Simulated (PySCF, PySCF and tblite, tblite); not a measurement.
# C5H6N2O: telling isomers apart by computed NMR

Can the signals of one isomer of C5H6N2O be assigned among several candidates?

Computed with tblite 0.8.0 (tight binding) and PySCF 2.14.0 (DFT, with response routines of our own); each step states its level. Atoms count from 0 throughout.

## 1. The molecule as given

14 atoms, charge 0, multiplicity 1; geometry from: MMFF94s geometry. This is the first candidate.

Bonds of the start (Å): C0–H10 1.10, C0–H8 1.09, C0–H9 1.08, C0–O1 1.43, C2–C3 1.38, C2–N7 1.36, C3–C4 1.38, C3–H11 1.10, C4–C5 1.39, C4–H12 1.09, C5–H13 1.08, C5–N6 1.36, N6–N7 1.37, O1–C2 1.36.

## 2. GFN2-xTB relaxation, isomer A, conformer 1

What the job is given:

```
{"job": {"xc": "GFN2-xTB", "basis": "xTB", "kind": "relax"}, "charge": 0, "multiplicity": 1}
C      2.572000     0.114100    -0.174500
O      1.516700    -0.804000     0.112000
C      0.274000    -0.245900     0.049100
C     -0.809800    -1.060800     0.308700
C     -2.087300    -0.529700     0.256600
C     -2.215300     0.805900    -0.089400
N     -1.144600     1.595400    -0.351200
N      0.115500     1.064600    -0.275800
H      2.486500     0.489300    -1.198400
H      3.511400    -0.416800    -0.085000
H      2.575100     0.939500     0.546200
H     -0.655900    -2.111900     0.577600
H     -2.966800    -1.132000     0.463100
H     -3.172300     1.292000    -0.160900
```

The run is started by

```console
$ OMP_NUM_THREADS=1 python ens_run.py task.json out
```

The driver reads the study from task.json and runs its stages one after another.

Log:

```text
step      E/eV     max force
  0    -642.96384    2.774
  1    -643.16051    0.944
  2    -643.18960    0.539
  3    -643.20736    0.290
  4    -643.21324    0.271
  5    -643.22339    0.217
  6    -643.22743    0.160
  7    -643.22968    0.095
  8    -643.23039    0.070
  9    -643.23073    0.045
 10    -643.23088    0.033
 11    -643.23088    0.033
 12    -643.23094    0.023
 13    -643.23103    0.023
 14    -643.23108    0.023
 15    -643.23124    0.033
 16    -643.23142    0.045
 17    -643.23165    0.043
 18    -643.23183    0.035
 19    -643.23196    0.038
 20    -643.23203    0.028
 21    -643.23208    0.015
 22    -643.23210    0.009
 23    -643.23210    0.008
 24    -643.23211    0.006
 25    -643.23211    0.008
 26    -643.23212    0.006
 27    -643.23212    0.003
```

Gain 0.268 eV; displacement 0.05 Å root mean square.

## 3. Shieldings, isomer A, conformer 1: wB97X-D/pcSseg-1 in dimethylsulfoxide

What the job is given:

```
{"job": {"xc": "wB97X-D", "basis": "pcSseg-1", "solvent": "dimethylsulfoxide", "kind": "nmr", "pop": true}, "charge": 0, "multiplicity": 1}
C      2.554414     0.137131    -0.178625
O      1.493807    -0.757612     0.109577
C      0.259014    -0.249052     0.046656
C     -0.828522    -1.101089     0.327572
C     -2.079536    -0.543643     0.254148
C     -2.157012     0.812556    -0.090031
N     -1.096025     1.542919    -0.338849
N      0.097809     1.024573    -0.273512
H      2.459744     0.530672    -1.192434
H      3.468362    -0.443816    -0.077237
H      2.551210     0.974181     0.522110
H     -0.649597    -2.132941     0.584100
H     -2.970397    -1.120347     0.451878
H     -3.103951     1.325994    -0.167518
```

Log:

```text
coarse grid: 12360 points
cycle   1  E = -378.5302865958  dE =  1.767e+00  |g| = 5.774e-01  |ddm| = 3.563e+00
cycle   2  E = -378.5402792364  dE = -9.993e-03  |g| = 5.882e-01  |ddm| = 7.156e-01
cycle   3  E = -378.5969672774  dE = -5.669e-02  |g| = 6.843e-02  |ddm| = 3.305e-01
cycle   4  E = -378.5977834283  dE = -8.162e-04  |g| = 2.616e-02  |ddm| = 7.782e-02
cycle   5  E = -378.5979196650  dE = -1.362e-04  |g| = 9.559e-03  |ddm| = 2.942e-02
cycle   6  E = -378.5979391547  dE = -1.949e-05  |g| = 2.374e-03  |ddm| = 1.206e-02
cycle   7  E = -378.5979406504  dE = -1.496e-06  |g| = 8.286e-04  |ddm| = 3.320e-03
final grid: 121464 points
cycle   8  E = -378.6557011240  dE = -1.667e-04  |g| = 4.986e-03  |ddm| = 4.219e-02
cycle   9  E = -378.6557018663  dE = -7.423e-07  |g| = 5.419e-03  |ddm| = 8.949e-03
cycle  10  E = -378.6557073357  dE = -5.469e-06  |g| = 6.246e-04  |ddm| = 3.668e-03
cycle  11  E = -378.6557074299  dE = -9.425e-08  |g| = 2.778e-04  |ddm| = 1.046e-03
cycle  12  E = -378.6557074491  dE = -1.918e-08  |g| = 5.548e-05  |ddm| = 3.184e-04
cycle  13  E = -378.6557074502  dE = -1.108e-09  |g| = 2.730e-05  |ddm| = 1.140e-04
cycle  14  E = -378.6557074505  dE = -2.973e-10  |g| = 9.424e-06  |ddm| = 5.665e-05
converged SCF energy = -378.6557074505

GIAO shielding tensors (ppm)
atom      isotropic    diamagn.    paramagn.     s11        s22        s33       span
  0 C      129.306     244.215    -114.909    101.189    113.762    172.967     71.778
  1 O      219.486     399.428    -179.942    125.713    261.881    270.864    145.151
  2 C       12.507     253.747    -241.240    -89.731     14.658    112.594    202.325
  3 C       62.135     253.107    -190.972    -40.465     53.356    173.512    213.977
  4 C       48.510     255.957    -207.447    -74.564     38.416    181.678    256.242
  5 C       32.793     250.774    -217.981    -96.214     41.297    153.296    249.510
  6 N     -163.204     326.027    -489.230   -552.803   -182.871    246.063    798.866
  7 N     -110.259     331.745    -442.004   -429.034   -132.823    231.078    660.112
  8 H       27.373      29.298      -1.925     23.988     24.891     33.240      9.252
  9 H       27.375      27.527      -0.152     23.216     26.331     32.579      9.363
 10 H       27.373      29.309      -1.937     23.985     24.900     33.233      9.248
 11 H       24.241      30.979      -6.738     20.282     24.016     28.425      8.143
 12 H       23.746      29.650      -5.904     20.981     22.625     27.631      6.650
 13 H       22.562      28.546      -5.984     19.985     21.010     26.691      6.706
```

Run time: 24 s. Hardware: 1 thread of Arm Neoverse V1, shared host.

In short: HOMO -8.95 eV, LUMO 0.35 eV; dipole 3.77 D.

## 4. Single-point energy, isomer A, conformer 1: B3LYP/def2-SVP in dimethylsulfoxide

Changed since step 3:

```diff
@@ -1,2 +1,2 @@
-{"job": {"xc": "wB97X-D", "basis": "pcSseg-1", "solvent": "dimethylsulfoxide", "kind": "nmr", "pop": true}, "charge": 0, "multiplicity": 1}
+{"job": {"xc": "B3LYP", "basis": "def2-SVP", "solvent": "dimethylsulfoxide", "kind": "sp"}, "charge": 0, "multiplicity": 1}
 C      2.554414     0.137131    -0.178625
```

Log:

```text
coarse grid: 12360 points
cycle   1  E = -378.4230853704  dE =  1.392e+00  |g| = 5.485e-01  |ddm| = 4.422e+00
cycle   2  E = -378.3656786298  dE =  5.741e-02  |g| = 7.891e-01  |ddm| = 1.149e+00
cycle   3  E = -378.4796466662  dE = -1.140e-01  |g| = 1.094e-01  |ddm| = 6.956e-01
cycle   4  E = -378.4816453317  dE = -1.999e-03  |g| = 4.809e-02  |ddm| = 1.274e-01
cycle   5  E = -378.4821148216  dE = -4.695e-04  |g| = 1.214e-02  |ddm| = 4.596e-02
cycle   6  E = -378.4821418654  dE = -2.704e-05  |g| = 5.039e-03  |ddm| = 1.444e-02
cycle   7  E = -378.4821480351  dE = -6.170e-06  |g| = 1.376e-03  |ddm| = 5.767e-03
final grid: 121464 points
cycle   8  E = -378.5511903744  dE = -3.539e-05  |g| = 5.473e-03  |ddm| = 2.861e-02
cycle   9  E = -378.5511841519  dE =  6.223e-06  |g| = 7.732e-03  |ddm| = 1.102e-02
cycle  10  E = -378.5511973760  dE = -1.322e-05  |g| = 1.089e-03  |ddm| = 6.873e-03
cycle  11  E = -378.5511976297  dE = -2.537e-07  |g| = 1.425e-04  |ddm| = 1.093e-03
cycle  12  E = -378.5511976329  dE = -3.234e-09  |g| = 8.010e-05  |ddm| = 1.814e-04
cycle  13  E = -378.5511976343  dE = -1.382e-09  |g| = 1.868e-05  |ddm| = 7.903e-05
cycle  14  E = -378.5511976344  dE = -6.332e-11  |g| = 8.533e-06  |ddm| = 2.375e-05
converged SCF energy = -378.5511976344
```

Run time: 7.2 s. Hardware: 1 thread of Arm Neoverse V1, shared host.

This run: HOMO -6.42 eV, LUMO -1.39 eV; dipole 3.50 D.

## 5. The ensemble, isomer A: properties at wB97X-D/pcSseg-1 in dimethylsulfoxide

What the job is given:

```
{"job": {"study": "conf", "smiles": "COc1cccnn1", "search": {"seed": 2702, "n_embed": 60, "ff_keep": 14, "window": 2.5, "nmax": 6, "temps": [250, 298.15, 350], "t_ref": 298.15, "order": 0.001}, "level": {"nmr": {"xc": "wB97X-D", "basis": "pcSseg-1", "solvent": "dimethylsulfoxide"}, "sp": {"xc": "B3LYP", "basis": "def2-SVP", "solvent": "dimethylsulfoxide"}}, "kind": "conf"}, "charge": 0, "multiplicity": 1}
C      2.554414     0.137131    -0.178625
O      1.493807    -0.757612     0.109577
C      0.259014    -0.249052     0.046656
C     -0.828522    -1.101089     0.327572
C     -2.079536    -0.543643     0.254148
C     -2.157012     0.812556    -0.090031
N     -1.096025     1.542919    -0.338849
N      0.097809     1.024573    -0.273512
H      2.459744     0.530672    -1.192434
H      3.468362    -0.443816    -0.077237
H      2.551210     0.974181     0.522110
H     -0.649597    -2.132941     0.584100
H     -2.970397    -1.120347     0.451878
H     -3.103951     1.325994    -0.167518
```

Log:

```text
conformer  sym    E(xTB)   E(DFT)   G(298.15 K)  weight  dipole/D
    1     Cs      0.000    0.000    0.000   1.0000    3.498

mean shielding (ppm) by class
class atoms           250 K   298.15 K      350 K
  0 C  0            129.306    129.306    129.306
  1 O  1            219.486    219.486    219.486
  2 C  2             12.507     12.507     12.507
  3 C  3             62.135     62.135     62.135
  4 C  4              48.51      48.51      48.51
  5 C  5             32.793     32.793     32.793
  6 N  6           -163.204   -163.204   -163.204
  7 N  7            -110.26    -110.26    -110.26
  8 H  8,9,10        27.374     27.374     27.374
  9 H  11            24.241     24.241     24.241
 10 H  12            23.746     23.746     23.746
 11 H  13            22.562     22.562     22.562
```

The search (ETKDG and KDG, MMFF94s, GFN2-xTB) embedded 60 structures, kept 2 distinct ones after the force field and 1 after xTB; 1 was carried on (window 2.5 kcal/mol at the search's own energies). Energies: B3LYP/def2-SVP in dimethylsulfoxide with D3(BJ).

The conformers at 298 K:

```csv
no.,group,mirror pair,ΔE xTB,ΔE DFT,ΔG,weight (%),μ (D),C0–O1–C2–N7 (°),"A, B, C (GHz)"
1,Cs,no,0.00,0.00,0.00,100.0,3.50,0,"5.30, 1.71, 1.30"
```

Energies in kcal/mol. ΔG holds xTB vibrations and rotation, symmetry numbers and mirror pairs.

Shifts against references run at the same level (¹³C TMS 188.0, ¹H TMS 31.81 ppm of shielding), by class of atoms, at 298 K:

```csv
atoms,environment,average
C2,aromatic carbon bearing oxygen,175.5
C5,aromatic CH next to a ring nitrogen,155.2
C4,aromatic CH,139.5
C3,aromatic CH,125.9
C0,methyl carbon bonded to O,58.7
H13,hydrogen on an aromatic CH next to a ring nitrogen,9.24
H12,hydrogen on an aromatic CH,8.06
H11,hydrogen on an aromatic CH,7.57
"H8, H9, H10",hydrogen on a methyl carbon bonded to O,4.43
O1,ether oxygen,219.5 (σ)
N6,pyridine-type ring nitrogen,-163.2 (σ)
N7,pyridine-type ring nitrogen,-110.3 (σ)
```

Effective distances for nuclear Overhauser effects, ⟨r⁻⁶⟩^(−1/6) over all pairs of two classes (Å): H12···H13 2.53; H11···H12 2.54.

## 6. GFN2-xTB relaxation, isomer B, conformer 1

What the job is given:

```
{"job": {"xc": "GFN2-xTB", "basis": "xTB", "kind": "relax"}, "charge": 0, "multiplicity": 1}
C      2.231300     0.456200    -0.050700
O      1.382600    -0.667200    -0.279300
C      0.052600    -0.486200    -0.121300
C     -0.592300     0.709000     0.206900
C     -1.972700     0.690100     0.321100
N     -2.723200    -0.410600     0.092000
N     -2.101800    -1.567800    -0.242100
C     -0.749200    -1.589000    -0.337900
H      3.264300     0.141000    -0.202400
H      2.128600     0.820200     0.984000
H      2.002300     1.253600    -0.771000
H     -0.062100     1.620100     0.407000
H     -2.536000     1.584400     0.585600
H     -0.325000    -2.554200    -0.614100
```

Log:

```text
step      E/eV     max force
  0    -642.83039    2.776
  1    -642.99710    0.610
  2    -643.00882    0.368
  3    -643.01729    0.283
  4    -643.02160    0.230
  5    -643.02426    0.102
  6    -643.02542    0.105
  7    -643.02609    0.074
  8    -643.02634    0.041
  9    -643.02650    0.044
 10    -643.02665    0.040
 11    -643.02665    0.040
 12    -643.02671    0.021
 13    -643.02678    0.019
 14    -643.02682    0.022
 15    -643.02691    0.032
 16    -643.02700    0.030
 17    -643.02711    0.026
 18    -643.02719    0.022
 19    -643.02725    0.022
 20    -643.02729    0.020
 21    -643.02734    0.017
 22    -643.02738    0.016
 23    -643.02741    0.010
 24    -643.02743    0.013
 25    -643.02744    0.012
 26    -643.02745    0.009
 27    -643.02746    0.008
 28    -643.02747    0.007
 29    -643.02747    0.005
 30    -643.02747    0.005
 31    -643.02747    0.004
```

Relaxing gained 0.197 eV and moved the atoms by 0.03 Å on average (rms).

**GFN2-xTB relaxation, isomer B, conformer 2**

What the job is given:

```
{"job": {"xc": "GFN2-xTB", "basis": "xTB", "kind": "relax"}, "charge": 0, "multiplicity": 1}
C      2.336500     0.101600     0.298400
O      1.229900    -0.792700     0.154400
C      0.008500    -0.243100     0.003300
C     -1.050000    -1.131400    -0.137900
C     -2.326500    -0.641600    -0.291000
N     -2.595400     0.680500    -0.345100
N     -1.568600     1.571400    -0.220300
C     -0.302100     1.113500    -0.045500
H      3.243500    -0.492900     0.422800
H      2.210000     0.729100     1.195000
H      2.443400     0.715300    -0.602200
H     -0.877400    -2.211100    -0.097100
H     -3.190000    -1.289900    -0.395000
H      0.437300     1.890800     0.037900
```

Log:

```text
step      E/eV     max force
  0    -642.80484    2.857
  1    -642.99023    0.509
  2    -643.00332    0.360
  3    -643.01330    0.248
  4    -643.01832    0.215
  5    -643.02169    0.132
  6    -643.02348    0.110
  7    -643.02424    0.062
  8    -643.02457    0.053
  9    -643.02483    0.063
 10    -643.02502    0.039
 11    -643.02502    0.039
 12    -643.02508    0.028
 13    -643.02515    0.022
 14    -643.02518    0.020
 15    -643.02523    0.020
 16    -643.02528    0.020
 17    -643.02532    0.014
 18    -643.02533    0.009
 19    -643.02534    0.009
 20    -643.02535    0.011
 21    -643.02536    0.008
 22    -643.02537    0.009
 23    -643.02538    0.007
 24    -643.02538    0.006
 25    -643.02539    0.006
 26    -643.02539    0.006
 27    -643.02540    0.005
 28    -643.02540    0.006
 29    -643.02541    0.005
 30    -643.02541    0.003
```

Relaxing gained 0.221 eV and moved the atoms by 0.03 Å on average (rms).

## 7. Shieldings, isomer B, conformer 1: wB97X-D/pcSseg-1 in dimethylsulfoxide

What the job is given:

```
{"job": {"xc": "wB97X-D", "basis": "pcSseg-1", "solvent": "dimethylsulfoxide", "kind": "nmr", "pop": false}, "charge": 0, "multiplicity": 1}
C      2.233335     0.458577    -0.050884
O      1.380206    -0.645268    -0.264671
C      0.054242    -0.466871    -0.122586
C     -0.591652     0.713649     0.219567
C     -1.980669     0.661190     0.309198
N     -2.686022    -0.428570     0.090150
N     -2.081355    -1.536886    -0.231370
C     -0.777635    -1.584674    -0.340427
H      3.242729     0.087001    -0.216064
H      2.147149     0.835436     0.972724
H      2.022643     1.266707    -0.757822
H     -0.064868     1.635433     0.410547
H     -2.552346     1.540831     0.570327
H     -0.346434    -2.537027    -0.610854
```

Log:

```text
coarse grid: 12360 points
cycle   1  E = -378.5230571532  dE =  1.765e+00  |g| = 5.665e-01  |ddm| = 3.593e+00
cycle   2  E = -378.5301147179  dE = -7.058e-03  |g| = 5.899e-01  |ddm| = 8.678e-01
cycle   3  E = -378.5885529747  dE = -5.844e-02  |g| = 7.288e-02  |ddm| = 3.979e-01
cycle   4  E = -378.5895686820  dE = -1.016e-03  |g| = 2.149e-02  |ddm| = 9.018e-02
cycle   5  E = -378.5896777804  dE = -1.091e-04  |g| = 7.972e-03  |ddm| = 3.353e-02
cycle   6  E = -378.5896943448  dE = -1.656e-05  |g| = 1.642e-03  |ddm| = 1.205e-02
cycle   7  E = -378.5896951856  dE = -8.408e-07  |g| = 8.997e-04  |ddm| = 3.284e-03
final grid: 121464 points
cycle   8  E = -378.6495032085  dE = -1.525e-04  |g| = 4.469e-03  |ddm| = 4.263e-02
cycle   9  E = -378.6495055373  dE = -2.329e-06  |g| = 4.012e-03  |ddm| = 8.122e-03
cycle  10  E = -378.6495087555  dE = -3.218e-06  |g| = 7.630e-04  |ddm| = 3.508e-03
cycle  11  E = -378.6495089007  dE = -1.452e-07  |g| = 3.032e-04  |ddm| = 1.179e-03
cycle  12  E = -378.6495089255  dE = -2.480e-08  |g| = 5.903e-05  |ddm| = 4.360e-04
cycle  13  E = -378.6495089273  dE = -1.704e-09  |g| = 2.571e-05  |ddm| = 1.399e-04
cycle  14  E = -378.6495089277  dE = -4.079e-10  |g| = 8.251e-06  |ddm| = 6.982e-05
converged SCF energy = -378.6495089277

GIAO shielding tensors (ppm)
atom      isotropic    diamagn.    paramagn.     s11        s22        s33       span
  0 C      129.975     246.256    -116.281    101.136    109.699    179.089     77.953
  1 O      227.620     399.151    -171.531    113.327    264.284    305.248    191.920
  2 C       18.254     256.354    -238.100    -76.804      6.275    125.291    202.095
  3 C       71.795     259.622    -187.826    -25.309     55.036    185.658    210.966
  4 C       27.780     250.180    -222.399    -99.956     35.086    148.211    248.167
  5 N     -134.564     325.595    -460.159   -480.333   -178.553    255.196    735.529
  6 N     -166.452     324.526    -490.978   -539.635   -202.420    242.698    782.333
  7 C       35.640     249.465    -213.825    -78.667     44.959    140.627    219.294
  8 H       27.250      27.884      -0.634     22.942     25.932     32.875      9.932
  9 H       27.753      29.924      -2.171     24.393     25.434     33.432      9.040
 10 H       27.751      29.915      -2.164     24.395     25.425     33.433      9.038
 11 H       24.422      33.287      -8.866     20.618     23.055     29.591      8.973
 12 H       22.406      28.738      -6.332     19.454     20.323     27.440      7.987
 13 H       22.538      29.687      -7.150     19.471     19.722     28.419      8.948
```

It took 22 s on 1 thread of Arm Neoverse V1, shared host.

In short: HOMO -9.00 eV, LUMO 0.61 eV; dipole 7.70 D.

(Part 1 of 3 ends here.)
